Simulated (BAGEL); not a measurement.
# C2H6BFN (SMILES [CH2]N(C)BF): UHF/STO-3G (density fitting with cc-pvqz-jkfit)

Aim: the vertical doublet–quartet gap of C2H6BFN at UHF/STO-3G (density fitting with cc-pvqz-jkfit), from 2 runs. 

The calculation is run with BAGEL 1.2.2.

1 further run of the same task is left out (set aside as unsound or not needed).

## Step 1: The system as given

The species is C2H6BFN (11 atoms), meant as a doublet with charge 0. As SMILES, `[CH2]N(C)BF`. The shape is that of a PBE0-D4/def2-TZVP optimisation. This is one conformer, not always the lowest.

Bond lengths: C1–N2 1.375 Å, N2–C3 1.453 Å, N2–B4 1.409 Å, B4–F5 1.337 Å, C1–H6 1.078 Å, C1–H7 1.079 Å, C3–H8 1.088 Å, C3–H9 1.093 Å, C3–H10 1.093 Å, B4–H11 1.194 Å. Some angles: C1–N2–C3 116.2°, C1–N2–B4 122.1°, C3–N2–B4 121.7°, N2–B4–F5 119.5°, N2–C1–H6 118.7°, N2–C1–H7 119.1°, N2–C3–H8 109.9°, N2–C3–H9 110.3°, N2–C3–H10 110.3°, N2–B4–H11 121.0°.

## Step 2: A single-point energy at UHF/STO-3G (density fitting with cc-pvqz-jkfit)

calc.json reads:

```json
{ "bagel" : [

{
  "title" : "molecule",
  "basis" : "sto-3g",
  "df_basis" : "cc-pvqz-jkfit",
  "angstrom" : true,
  "geometry" : [
    { "atom" : "C", "xyz" : [    0.701600,   -0.104700,    1.290600 ] },
    { "atom" : "N", "xyz" : [    0.130900,   -0.117000,    0.039400 ] },
    { "atom" : "C", "xyz" : [   -0.917500,    0.860900,   -0.196900 ] },
    { "atom" : "B", "xyz" : [    0.535300,   -1.024300,   -0.960300 ] },
    { "atom" : "F", "xyz" : [   -0.055300,   -0.989500,   -2.159600 ] },
    { "atom" : "H", "xyz" : [    1.484100,   -0.813100,    1.510600 ] },
    { "atom" : "H", "xyz" : [    0.353500,    0.610300,    2.019600 ] },
    { "atom" : "H", "xyz" : [   -1.295100,    0.759800,   -1.211800 ] },
    { "atom" : "H", "xyz" : [   -1.742000,    0.710000,    0.505000 ] },
    { "atom" : "H", "xyz" : [   -0.528600,    1.873800,   -0.062400 ] },
    { "atom" : "H", "xyz" : [    1.398600,   -1.823200,   -0.753800 ] }
  ]
},
{ "title" : "uhf", "nopen" : 1 },
{ "title" : "print", "file" : "orbitals.molden", "orbitals" : true }

]}
```

Run with:

```sh
$ BAGEL_NUM_THREADS=1 BAGEL calc.json > calc.out
```

Output:

```text
* using 1 threads per process

  ===============================================================
  ===============================================================

  *** Geometry ***

  { "atom" : "C", "xyz" : [      1.325832,     -0.197854,      2.438881 ] },
  { "atom" : "N", "xyz" : [      0.247365,     -0.221098,      0.074455 ] },
  { "atom" : "C", "xyz" : [     -1.733824,      1.626865,     -0.372087 ] },
  { "atom" : "B", "xyz" : [      1.011570,     -1.935646,     -1.814704 ] },
  { "atom" : "F", "xyz" : [     -0.104502,     -1.869884,     -4.081053 ] },
  { "atom" : "H", "xyz" : [      2.804543,     -1.536536,      2.854620 ] },
  { "atom" : "H", "xyz" : [      0.668018,      1.153300,      3.816491 ] },
  { "atom" : "H", "xyz" : [     -2.447384,      1.435814,     -2.289970 ] },
  { "atom" : "H", "xyz" : [     -3.291903,      1.341706,      0.954312 ] },
  { "atom" : "H", "xyz" : [     -0.998909,      3.540969,     -0.117919 ] },
  { "atom" : "H", "xyz" : [      2.642971,     -3.445349,     -1.424476 ] },

  Number of auxiliary basis functions:      836

  Since a DF basis is specified, we compute 2- and 3-index integrals:
    o Being stored without compression. Storage requirement is 0.006 GB

  Number of basis functions:       31
  Number of electrons      :       39

    * METHOD: MOLECULE                             0.48

  *** Open-shell HF ***

  === Nuclear Repulsion ===
   166.4325230951

      * DIIS with orbital gradients will be used.

  === UHF iteration (sto-3g) ===
      0       -254.42039401          0.02752462           0.06
      1       -254.49269379          0.00761679           0.06
      2       -254.49999160          0.00264224           0.06
      3       -254.50143881          0.00133828           0.06
      4       -254.50209474          0.00043202           0.06
      5       -254.50219194          0.00015725           0.06
      6       -254.50220999          0.00001625           0.06
      7       -254.50221128          0.00000660           0.06
      8       -254.50221182          0.00000174           0.06
      9       -254.50221189          0.00000086           0.06
     10       -254.50221191          0.00000049           0.06
     11       -254.50221191          0.00000028           0.06
     12       -254.50221191          0.00000013           0.06
     13       -254.50221191          0.00000007           0.06
     14       -254.50221191          0.00000001           0.06
     15       -254.50221191          0.00000000           0.06
    * SCF iteration converged.

    * S^2 (UHF) is 0.7636

    * Permanent dipole moment:
           (    0.173467,    -0.359823,    -0.371984) a.u.

    * METHOD: UHF                                  0.99

    * METHOD: PRINT                                0.00

  ===============================================================
```

It took 1.7 s on 1 thread of Intel Xeon 6975P-C (Granite Rapids), shared host; peak memory 0.083 GiB.

## Step 3: The quartet at the same level

hf.json reads:

```json
{ "bagel": [

{
  "title": "molecule",
  "basis": "sto-3g",
  "df_basis": "cc-pvqz-jkfit",
  "angstrom": true,
  "geometry": [
    { "atom": "C", "xyz": [       0.701600,      -0.104700,       1.290600 ] },
    { "atom": "N", "xyz": [       0.130900,      -0.117000,       0.039400 ] },
    { "atom": "C", "xyz": [      -0.917500,       0.860900,      -0.196900 ] },
    { "atom": "B", "xyz": [       0.535300,      -1.024300,      -0.960300 ] },
    { "atom": "F", "xyz": [      -0.055300,      -0.989500,      -2.159600 ] },
    { "atom": "H", "xyz": [       1.484100,      -0.813100,       1.510600 ] },
    { "atom": "H", "xyz": [       0.353500,       0.610300,       2.019600 ] },
    { "atom": "H", "xyz": [      -1.295100,       0.759800,      -1.211800 ] },
    { "atom": "H", "xyz": [      -1.742000,       0.710000,       0.505000 ] },
    { "atom": "H", "xyz": [      -0.528600,       1.873800,      -0.062400 ] },
    { "atom": "H", "xyz": [       1.398600,      -1.823200,      -0.753800 ] }
  ]
},

{
  "title": "uhf",
  "nopen": 3
},

{
  "title": "print",
  "file": "orbitals.molden",
  "orbitals": true
}

]}
```

Run with:

```sh
$ BAGEL_NUM_THREADS=1 BAGEL hf.json > hf.out
```

Output:

```text
* using 1 threads per process

  ===============================================================
  ===============================================================

  *** Geometry ***

  { "atom" : "C", "xyz" : [      1.325832,     -0.197854,      2.438881 ] },
  { "atom" : "N", "xyz" : [      0.247365,     -0.221098,      0.074455 ] },
  { "atom" : "C", "xyz" : [     -1.733824,      1.626865,     -0.372087 ] },
  { "atom" : "B", "xyz" : [      1.011570,     -1.935646,     -1.814704 ] },
  { "atom" : "F", "xyz" : [     -0.104502,     -1.869884,     -4.081053 ] },
  { "atom" : "H", "xyz" : [      2.804543,     -1.536536,      2.854620 ] },
  { "atom" : "H", "xyz" : [      0.668018,      1.153300,      3.816491 ] },
  { "atom" : "H", "xyz" : [     -2.447384,      1.435814,     -2.289970 ] },
  { "atom" : "H", "xyz" : [     -3.291903,      1.341706,      0.954312 ] },
  { "atom" : "H", "xyz" : [     -0.998909,      3.540969,     -0.117919 ] },
  { "atom" : "H", "xyz" : [      2.642971,     -3.445349,     -1.424476 ] },

  Number of auxiliary basis functions:      836

  Since a DF basis is specified, we compute 2- and 3-index integrals:
    o Being stored without compression. Storage requirement is 0.006 GB

  Number of basis functions:       31
  Number of electrons      :       39

    * METHOD: MOLECULE                             0.48

  *** Open-shell HF ***

  === Nuclear Repulsion ===
   166.4325230951

      * DIIS with orbital gradients will be used.

  === UHF iteration (sto-3g) ===
      0       -254.08968169          0.03066042           0.06
      1       -254.19753279          0.00868758           0.05
      2       -254.20928722          0.00337827           0.06
      3       -254.21180429          0.00120814           0.05
      4       -254.21233592          0.00032765           0.06
      5       -254.21240990          0.00015265           0.05
      6       -254.21242914          0.00005607           0.08
      7       -254.21243050          0.00000628           0.07
      8       -254.21243062          0.00000163           0.06
      9       -254.21243067          0.00000050           0.06
     10       -254.21243068          0.00000034           0.06
     11       -254.21243068          0.00000014           0.06
     12       -254.21243068          0.00000007           0.06
     13       -254.21243068          0.00000005           0.06
     14       -254.21243068          0.00000002           0.06
     15       -254.21243068          0.00000001           0.06
    * SCF iteration converged.

    * S^2 (UHF) is 3.7781

    * Permanent dipole moment:
           (    0.720769,    -1.631939,    -1.813172) a.u.

    * METHOD: UHF                                  1.02

    * METHOD: PRINT                                0.00

  ===============================================================
```

It took 1.8 s on 1 thread of Intel Xeon 6975P-C (Granite Rapids), shared host; peak memory 0.083 GiB.

## Step 4: What came out

At UHF/STO-3G (density fitting with cc-pvqz-jkfit):

| quantity | value |
| --- | --- |
| doublet: total energy | -254.50221 Eh |
| doublet: dipole moment | 1.39 D |
| doublet: ⟨S²⟩ | 0.764 |
| quartet: total energy | -254.21243 Eh |
| quartet: dipole moment | 6.47 D |
| quartet: ⟨S²⟩ | 3.778 |
| vertical energy of the quartet above the doublet | 7.885 eV |

In words: At this shape the quartet lies 7.89 eV (761 kJ/mol) above the doublet. In a minimal basis such a difference can be off by several eV, whatever the method.
